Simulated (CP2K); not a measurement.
# GeClF (SMILES [F][Ge][Cl]) at GFN1-xTB

Aim: the vertical ionisation energy of GeClF at GFN1-xTB, from 2 runs. 

Program for the calculation: CP2K 2026.2.

2 further runs of the same task are left out: 2 set aside as unsound or not needed. Runs told in other sessions of the task aren't counted.

## 1. The structure to begin with

GeClF has 3 atoms, charge 0, and is taken as a singlet. As SMILES, `[F][Ge][Cl]`. The coordinates come from a PBE0-D4/def2-TZVP relaxation.

Bond lengths: F1–Ge2 1.748 Å, Ge2–Cl3 2.180 Å. Angles: F1–Ge2–Cl3 98.3°.

## 2. The energy at GFN1-xTB

Input file mol.inp:

```
&GLOBAL
  PROJECT mol
  RUN_TYPE ENERGY
  PRINT_LEVEL MEDIUM
&END
&FORCE_EVAL
  METHOD QUICKSTEP
  &DFT
    CHARGE 0
    MULTIPLICITY 1
    &QS
      METHOD XTB
      EPS_DEFAULT 1.0E-10
      &XTB
        GFN_TYPE TBLITE
        &TBLITE
          METHOD GFN1
        &END
        CHECK_ATOMIC_CHARGES F
      &END
    &END
    &POISSON
      PERIODIC NONE
      POISSON_SOLVER ANALYTIC
    &END
    &SCF
      SCF_GUESS ATOMIC
      EPS_SCF 1.0E-07
      MAX_SCF 150
      ADDED_MOS 8
      &DIAGONALIZATION
        ALGORITHM STANDARD
      &END
      &MIXING
        METHOD DIRECT_P_MIXING
        ALPHA 0.4
      &END
      &SMEAR ON
        METHOD FERMI_DIRAC
        ELECTRONIC_TEMPERATURE [K] 300
      &END
    &END
    ! extra output
    &PRINT
      &MOMENTS
        PERIODIC F
        REFERENCE COM
        MAX_MOMENT 1
      &END
      &MO ON
        ENERGIES T
        OCCUPATION_NUMBERS T
        NDIGITS 6
        &EACH
          QS_SCF 0
        &END
        ADD_LAST NUMERIC
      &END
      &HIRSHFELD OFF
      &END
    &END
  &END
  &SUBSYS
    ! box in angstrom
    &CELL
      ABC [angstrom] 9.4 10.9 8.6
      PERIODIC NONE
    &END
    &COORD
      UNIT bohr
      F      0.2086258     2.6809545     0.3896615
      Ge    -1.4414831     0.0672743    -0.7753546
      Cl     1.2124483    -2.8706830     0.3609377
    &END
    &TOPOLOGY
      &CENTER_COORDINATES
      &END
    &END
  &END
&END
```

On the command line:

```
$ OMP_NUM_THREADS=1 cp2k.psmp mol.inp > mol.out
```

The log of the run:

```text
CP2K| version string:                                       CP2K version 2026.2
[...]
 GLOBAL| Method name                                                        CP2K
[...]
 GLOBAL| Run type                                                         ENERGY
[...]
                             - Atoms:                                          3
[...]
                             - Spherical basis functions:                     22
[...]
 Number of electrons:                                                         18
[...]
  *** SCF run converged in    27 steps ***
[...]
  Fermi energy:                                                -0.32838310867507
[...]
 TB_DIPOLE| Moment [Debye]         -2.78316667      -0.94917028      -1.60778331
 TB_DIPOLE| Derivative [a.u.]       0.00000000       0.00000000       0.00000000
[...]
 ENERGY| Total FORCE_EVAL ( QS ) energy [hartree]            -11.114186530140127
[...]
```

It took 0.81 s on 1 thread of Intel Xeon 6975P-C (Granite Rapids), shared host; peak memory 0.19 GiB.

## 3. The doublet cation, same level

Input file molecule.inp:

```
&GLOBAL
 PROJECT molecule
 RUN_TYPE ENERGY
 PRINT_LEVEL MEDIUM
&END
&FORCE_EVAL
 METHOD Quickstep
 &DFT
  CHARGE 1
  MULTIPLICITY 2
  UKS T
  # Quickstep
  &QS
   METHOD XTB
   EPS_DEFAULT 1.0E-10
   &XTB
    GFN_TYPE TBLITE
    &TBLITE
     METHOD GFN1
    &END
    CHECK_ATOMIC_CHARGES F
   &END
  &END
  &POISSON
   PERIODIC NONE
   POISSON_SOLVER ANALYTIC
  &END
  &SCF
   SCF_GUESS ATOMIC
   EPS_SCF 1.0E-07
   MAX_SCF 150
   ADDED_MOS 8
   &DIAGONALIZATION
    ALGORITHM STANDARD
   &END
   &MIXING
    METHOD DIRECT_P_MIXING
    ALPHA 0.4
   &END
   &SMEAR ON
    METHOD FERMI_DIRAC
    ELECTRONIC_TEMPERATURE [K] 300
    FIXED_MAGNETIC_MOMENT 1.0
   &END
  &END
  # extra output
  &PRINT
   &MOMENTS
    PERIODIC F
    REFERENCE COM
    MAX_MOMENT 1
   &END
   &MO ON
    ENERGIES T
    OCCUPATION_NUMBERS T
    NDIGITS 6
    &EACH
     QS_SCF 0
    &END
    ADD_LAST NUMERIC
   &END
   &HIRSHFELD OFF
   &END
  &END
 &END
 # atoms, cell and kinds
 &SUBSYS
  # vacuum box
  &CELL
   ABC [angstrom] 9.4 10.9 8.6
   PERIODIC NONE
  &END
  &COORD
   UNIT bohr
   F      0.2086258     2.6809545     0.3896615
   Ge    -1.4414831     0.0672743    -0.7753546
   Cl     1.2124483    -2.8706830     0.3609377
  &END
  &TOPOLOGY
   &CENTER_COORDINATES
   &END
  &END
 &END
&END
```

On the command line:

```
$ OMP_NUM_THREADS=1 cp2k.psmp -i molecule.inp > molecule.out 2>&1
```

The log of the run:

```text
CP2K| version string:                                       CP2K version 2026.2
[...]
 GLOBAL| Method name                                                        CP2K
[...]
 GLOBAL| Run type                                                         ENERGY
[...]
                             - Atoms:                                          3
[...]
                             - Spherical basis functions:                     22
[...]
 Number of electrons:                                                          9
[...]
  *** SCF run converged in    52 steps ***
[...]
  Fermi energy:                                                -0.62741763498759
[...]
 TB_DIPOLE| Moment [Debye]         -1.11619595      -2.63163081      -0.87724034
 TB_DIPOLE| Derivative [a.u.]       0.00000000       0.00000000       0.00000000
[...]
 ENERGY| Total FORCE_EVAL ( QS ) energy [hartree]            -10.584808075772202
[...]
```

It took 0.87 s on 1 thread of Intel Xeon 6975P-C (Granite Rapids), shared host; peak memory 0.19 GiB.

## 4. Outcome

Level: GFN1-xTB.

```
                                                quantity         value
                             singlet GeClF: total energy  -11.11419 Eh
singlet GeClF: dipole moment (from atomic charges alone)        3.35 D
                              singlet GeClF: HOMO energy     -10.95 eV
                              singlet GeClF: LUMO energy      -8.04 eV
                            singlet GeClF: HOMO–LUMO gap       2.91 eV
                        singlet GeClF: dispersion energy  -1.81 kJ/mol
                            doublet cation: total energy  -10.58481 Eh
      doublet cation: HOMO energy (highest over α and β)     -18.21 eV
       doublet cation: LUMO energy (lowest over α and β)     -17.88 eV
                       doublet cation: dispersion energy  -1.81 kJ/mol
      vertical ionisation energy (to the doublet cation)     14.405 eV
```

What this shows: The vertical ionisation energy comes to 14.41 eV (332 kcal/mol). xTB total energies overstate such differences by several eV unless an empirical shift is taken off; none is applied here. The dipole (singlet GeClF) comes from point charges on the atoms alone, without atomic dipoles, so it is partial.
